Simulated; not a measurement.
# In4TeS: from a guess to a relaxed structure

Aim: relax a trial structure of In4TeS and see where it ends.

Program: an electronic-structure code. Level of theory: DFT PBE, scalar-relativistic, plane waves, PAW. These are calculated values, not measurements.

1 further run of the same task is left out (it didn't finish).

## (1) The structure to begin with

Symmetry: P-6m2, No. 187, hexagonal system. The conventional cell has a = 6.526 Å, b = 6.526 Å, c = 4.911 Å, α = 90.00°, β = 90.00°, γ = 120.00°. In (site symmetry mm2) is surrounded by 1 S at 2.09 Å. In (site symmetry -6m2) has 2 S at 2.46 Å as nearest neighbours. Te (site symmetry -6m2) has 6 In at 3.27 Å as nearest neighbours. S (site symmetry -6m2) is surrounded by 5 In at 2.09 to 2.46 Å.

Coordinates:

```
In Te S
1.0
     6.52648    0.00000    0.00000
    -3.26324    5.65209    0.00000
     0.00000    0.00000    4.91051
In Te S
4 1 1
Direct
  0.51833 0.48167 0.50000
  0.51833 0.03666 0.50000
  0.96334 0.48167 0.50000
  0.33333 0.66667 0.00000
  0.00000 0.00000 0.50000
  0.33333 0.66667 0.50000
```

Recipe of the guess: random cell by space group and Wyckoff sites (P-6m2, No. 187). Its size is a rough estimate.

## (2) A first look at the guess

Contents of input.yaml:

```yaml
crystal:
  lattice:
    - [6.52647702, 0.0, 0.0]
    - [-3.26323851, 5.6520949, 0.0]
    - [0.0, 0.0, 4.91051044]
  atoms:
    - { symbol: In, position: [0.51833159, 0.48166841, 0.5] }
    - { symbol: In, position: [0.51833159, 0.03666319, 0.5] }
    - { symbol: In, position: [0.96333681, 0.48166841, 0.5] }
    - { symbol: In, position: [0.33333333, 0.66666667, 0.0] }
    - { symbol: Te, position: [0.0, 0.0, 0.5] }
    - { symbol: S, position: [0.33333333, 0.66666667, 0.5] }
basis:
  ecutwfc: 420
kpoints:
  mp_grid: { grid: [3, 3, 4] }
hamiltonian:
  xc: pbe
scf:
  occupations: { method: gaussian, width: 0.1 }
  lower_state_search: "off"
output:
  forces: true
  stress: true
  eigenvalues: true
```

Command:

```console
dft run input.yaml --threads 1 --pin off --max-ram 2560MiB --backend cpu --events-out ev --progress --plain --runs-dir out
```

Output, shortened:

```text
Warning: RAYON_NUM_THREADS=1 ignored (pool sized by the plan → 1); use --threads N
[...]
Pseudopotentials: kind: paw
Pseudopotential: In, paw, valence charge 13, recommended cutoff 420 eV (normal), In.paw
Pseudopotential: Te, paw, valence charge 16, recommended cutoff 420 eV (normal), Te.paw
Pseudopotential: S, paw, valence charge 6, recommended cutoff 420 eV (normal), S.paw
Functional definition: PBE
[...]
Crystal: 6 atoms, lattice volume = 181.140 Å³
Basis set: ecut = 420 eV, 3521 PW (Γ), exchange–correlation on 90×90×72 points (8 copies of the dense FFT grid, shifted against one another)
Bands: 45, of which v1, the nominal top of the filled ones, is band 37 counted from 1 (36 counted from 0)
Symmetry: 12 space group operations
[...]
SCF converged after 8 iterations
Free energy (F): -30265.989682 eV
[...]
E sigma→0 (E₀):  -30265.982590 eV
Entropy (-TS):   -0.014185 eV (-2.364 meV/atom)
Fermi energy:    7.621097 eV
[...]
--- Forces (eV/Å), atoms counted from 1 ---
  atom   1  In     6.54149725    -3.77673520    -0.00000000
  atom   2  In     0.00000000     7.55347039     0.00000000
  atom   3  In    -6.54149725    -3.77673520     0.00000000
  atom   4  In    -0.00000000     0.00000000     0.00000000
  atom   5  Te    -0.00000000     0.00000000     0.00000000
  atom   6  S     -0.00000000     0.00000000     0.00000000
[...]
--- Stress (GPa, compression-positive) ---
       24.246108       0.000000      -0.000000
        0.000000      24.246108      -0.000000
       -0.000000      -0.000000       9.412473
  P = ⅓ Tr σ = 19.3016 GPa (193.016 kbar)
--- Band table (eV; the first three rows and the last of 9) ---
[...]
```

Wall time 6.1 s (1 thread of Arm Neoverse V2, shared host); peak memory 0.39 GiB.

Read-out: pressure 19.3 GPa, largest force 7.55 eV/Å, gap on this mesh none (metal). A guess like this is first relaxed loosely on the coarse mesh.

[end of part 1 of 4]
